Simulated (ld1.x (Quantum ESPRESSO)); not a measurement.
# A TM potential for lanthanum, from input to tests

Task: generate the file, and judge it by its errors in other configurations, its logarithmic derivatives, its ghosts and its cutoff.

Method: ld1.x (Quantum ESPRESSO) 7.5, LDA (PW92), scalar-relativistic.

## (1) The atom and the settings

The settings as typed:

```
element                 : lanthanum (La, Z = 57)
type                    : norm-conserving Troullier–Martins (Kleinman–Bylander form)
frozen core             : [Xe]
valence charge          : 3
reference configuration : 4f0 5d1 6s2 6p0
partial waves           : 6s (bound): rc 3.05 bohr; 5d (bound): rc 2.65 bohr; 4f (bound, empty): rc 1.00 bohr; 6p (bound, empty): rc 3.20 bohr
local potential         : the p channel
core correction         : a·sin(br)/r model core, default radius (core density twice the valence density)
```

The outer shells as boxes (Hund's rule for the drawing; the calculation is spin-unpolarised):

```
[Xe] core
4f [  ][  ][  ][  ][  ][  ][  ]
5d [↑ ][  ][  ][  ][  ]
6s [↑↓]
6p [  ][  ][  ]
```

The nodes and maxima of the atom's own shells, from an earlier all-electron run, set the scale for the radii.

All-electron outer shells of the reference configuration (LDA (PW92), scalar-relativistic, ld1.x):

| shell | level (eV) | outermost node (bohr) | outermost maximum (bohr) |
| --- | --- | --- | --- |
| 5s | -39.07 | 0.77 | 1.41 |
| 5p | -22.48 | 0.83 | 1.58 |
| 4f | -4.59 | – | 0.75 |
| 6s | -3.81 | 1.86 | 3.74 |
| 5d | -3.20 | 0.95 | 2.24 |
| 6p | -1.41 | 2.20 | 4.93 |

## (2) The generation run

La.in reads:

```
 &input
   title='La', zed=57., rel=1, dft='PW', iswitch=3,
   config='[Xe] 4f0 5d1 6s2 6p0',
   nld=4, rlderiv=3.50, eminld=-2.0, emaxld=5.0, deld=0.02
 /
 &inputp
   pseudotype=2, tm=.true., lloc=1,
   nlcc=.true.,
   file_pseudopw='La.UPF', file_wfcaegen='ae.wfc', file_wfcncgen='nc.wfc', file_beta='beta', file_chi='chi'
 /
4
6S  1  0   2.00   0.00  3.05  3.05  0.0
5D  3  2   1.00   0.00  2.65  2.65  0.0
4F  4  3   0.00   0.00  1.00  1.00  0.0
6P  2  1   0.00   0.00  3.20  3.20  0.0
 &test
   configts(1)='4f0 5d1 6s2 6p0'
 /
```

The run is started by

```
ld1.x < La.in > La.out
```

Output in La.out (without the banner and most projector matrices):

```text
     Program LD1 v.7.5
     --------------------------- All-electron run ----------------------------

     La
     scalar relativistic calculation

     atomic number is 57.00
     dft =PW   lsd =0 sic =0 latt =0  beta=0.20 tr2=1.0E-14
     Exchange-correlation= PW
                           (   1   4   0   0   0   0   0)
     mesh =1253 r(mesh) = 100.17801 a.u. xmin = -7.00 dx = 0.01250
     1 Ry =  13.60569312 eV, c = 137.03599908

     n l     nl                  e(Ry)          e(Ha)          e(eV)
     1 0     1S 1( 2.00)     -2845.2925     -1422.6463    -38712.1771
     2 0     2S 1( 2.00)      -453.0224      -226.5112     -6163.6834
     2 1     2P 1( 6.00)      -406.2309      -203.1155     -5527.0530
     3 0     3S 1( 2.00)       -96.8627       -48.4313     -1317.8841
     3 1     3P 1( 6.00)       -81.9197       -40.9598     -1114.5738
     4 0     4S 1( 2.00)       -19.5345        -9.7673      -265.7806
     4 1     4P 1( 6.00)       -14.6707        -7.3354      -199.6051
     3 2     3D 1(10.00)       -60.3926       -30.1963      -821.6837
     5 0     5S 1( 2.00)        -2.8717        -1.4359       -39.0715
     5 1     5P 1( 6.00)        -1.6521        -0.8261       -22.4784
     4 2     4D 1(10.00)        -7.6314        -3.8157      -103.8299
     4 3     4F 1( 0.00)        -0.3371        -0.1685        -4.5858
     5 2     5D 1( 1.00)        -0.2355        -0.1177        -3.2041
     6 0     6S 1( 2.00)        -0.2803        -0.1401        -3.8131
     6 1     6P 1( 0.00)        -0.1038        -0.0519        -1.4121

     final scf error:  8.3E-15 reached in  32 iterations

     Etot =  -16973.744028 Ry,   -8486.872014 Ha, -230939.552388 eV

     Ekin =   17950.571445 Ry,    8975.285722 Ha,  244229.966460 eV
     Encl =  -41090.180177 Ry,  -20545.090088 Ha, -559060.381856 eV
     Eh   =    6559.145881 Ry,    3279.572941 Ha,   89241.726009 eV
     Exc  =    -393.281177 Ry,    -196.640588 Ha,   -5350.863001 eV

     normalization and overlap integrals

     s(1S/1S) =  1.000000  <r> =   0.0251  <r2> =    0.0009  r(max) =   0.0161
     s(2S/2S) =  1.000000  <r> =   0.1075  <r2> =    0.0136  r(max) =   0.0914
     s(2P/2P) =  1.000000  <r> =   0.0943  <r2> =    0.0108  r(max) =   0.0729
     s(3S/3S) =  1.000000  <r> =   0.2856  <r2> =    0.0932  r(max) =   0.2610
     s(3P/3P) =  1.000000  <r> =   0.2835  <r2> =    0.0932  r(max) =   0.2546
     s(4S/4S) =  1.000000  <r> =   0.6546  <r2> =    0.4835  r(max) =   0.6108
     s(4P/4P) =  1.000000  <r> =   0.6936  <r2> =    0.5470  r(max) =   0.6341
     s(3D/3D) =  1.000000  <r> =   0.2601  <r2> =    0.0798  r(max) =   0.2111
     s(5S/5S) =  1.000000  <r> =   1.5537  <r2> =    2.7133  r(max) =   1.4112
     s(5P/5P) =  1.000000  <r> =   1.8038  <r2> =    3.6907  r(max) =   1.5792
     s(4D/4D) =  1.000000  <r> =   0.7681  <r2> =    0.6845  r(max) =   0.6750
     s(4F/4F) =  1.000000  <r> =   1.1763  <r2> =    1.8588  r(max) =   0.7460
     s(5D/5D) =  1.000000  <r> =   2.9966  <r2> =   10.8081  r(max) =   2.2411
     s(6S/6S) =  1.000000  <r> =   4.3746  <r2> =   21.6535  r(max) =   3.7414
     s(6P/6P) =  1.000000  <r> =   5.8926  <r2> =   39.6528  r(max) =   4.9256

     ------------------------ End of All-electron run ------------------------

     --------------------- Generating NC pseudopotential ---------------------

      Generating local pot.: lloc=1, matching radius rcloc =   3.2000

      Computing core charge for nlcc:

       r > 2.70 : true rho core
       r < 2.70 : rho core = a sin(br)/r    a=   1.14  b=   1.01

      Integrated core pseudo-charge :   3.83

      Wfc   6S  rcut= 3.025  Using Troullier-Martins method

      Wfc   5D  rcut= 2.670  Using Troullier-Martins method

      Wfc   4F  rcut= 1.007  Using Troullier-Martins method

     ------------------- End of pseudopotential generation -------------------

     [... the all-electron block is printed once more ...]


     Computing logarithmic derivative in   3.49285
     Computing logarithmic derivative in   3.49285
     Computing the partial wave expansion
     R is outside the sphere for l=    0 j= 0.00
       no projector for channel:   1
     R is outside the sphere for l=    2 j= 0.00
     R is outside the sphere for l=    3 j= 0.00

     ---------------------- Testing the pseudopotential ----------------------

     La
     scalar relativistic calculation

     atomic number is 57.00   valence charge is  3.00
     dft =PW   lsd =0 sic =0 latt =0  beta=0.20 tr2=1.0E-14
     mesh =1253 r(mesh) = 100.17801 xmin = -7.00 dx = 0.01250

     n l     nl             e AE (Ry)        e PS (Ry)    De AE-PS (Ry)
     4 3     4F   1( 0.00)       -0.33705       -0.33686       -0.00019
     3 2     5D   1( 1.00)       -0.23550       -0.23550       -0.00000
     1 0     6S   1( 2.00)       -0.28026       -0.28026       -0.00000
     2 1     6P   1( 0.00)       -0.10379       -0.10379        0.00000

     eps = 1.3E-17  iter =  4

     Etot =  -16973.744028 Ry,   -8486.872014 Ha, -230939.552388 eV
     Etotps =    -4.910884 Ry,      -2.455442 Ha,     -66.815987 eV

     Ekin =       1.738877 Ry,       0.869439 Ha,      23.658633 eV
     Encl =      -2.897012 Ry,      -1.448506 Ha,     -39.415855 eV
     Ehrt =       2.064638 Ry,       1.032319 Ha,      28.090830 eV
     Ecxc =      -3.457697 Ry,      -1.728849 Ha,     -47.044368 eV
     (Ecc =      -2.208560 Ry,      -1.104280 Ha,     -30.048990 eV)
     Epseu=      -2.359691 Ry,      -1.179845 Ha,     -32.105227 eV

     ---------------------- End of pseudopotential test ----------------------
```

It took 2.1 s on 1 thread of Neoverse-V2, shared host. (Generation and the later configuration tests together.)

All-electron and pseudo partial waves u(r) = r·R(r), from the program's wave files:

```csv
r (bohr),6p AE,6p PS,4f AE,4f PS
0.160,-0.0624,0.0110,0.1254,0.0362
0.320,-0.0038,0.0407,0.4876,0.3511
0.480,0.1119,0.0809,0.7729,0.7899
0.640,0.0963,0.1204,0.8999,0.9472
0.800,0.0066,0.1490,0.9145,0.9229
0.960,-0.0895,0.1615,0.8698,0.8698
1.120,-0.1596,0.1586,0.7988,0.7988
1.280,-0.1955,0.1453,0.7194,0.7194
1.440,-0.2003,0.1280,0.6405,0.6405
1.600,-0.1807,0.1119,0.5664,0.5664
1.760,-0.1439,0.1002,0.4988,0.4988
1.920,-0.0964,0.0942,0.4384,0.4384
2.080,-0.0430,0.0948,0.3849,0.3849
2.240,0.0125,0.1026,0.3380,0.3380
2.400,0.0676,0.1188,0.2970,0.2970
2.560,0.1206,0.1440,0.2613,0.2613
2.720,0.1703,0.1779,0.2302,0.2302
2.880,0.2161,0.2174,0.2031,0.2031
3.040,0.2577,0.2577,0.1795,0.1795
3.200,0.2949,0.2949,0.1590,0.1590
3.360,0.3278,0.3278,0.1410,0.1410
3.520,0.3566,0.3566,0.1253,0.1253
3.680,0.3813,0.3813,0.1115,0.1115
3.840,0.4022,0.4022,0.0994,0.0994
4.000,0.4195,0.4195,0.0887,0.0887
4.160,0.4335,0.4335,0.0793,0.0793
```

(Part 1 of 2 ends here.)
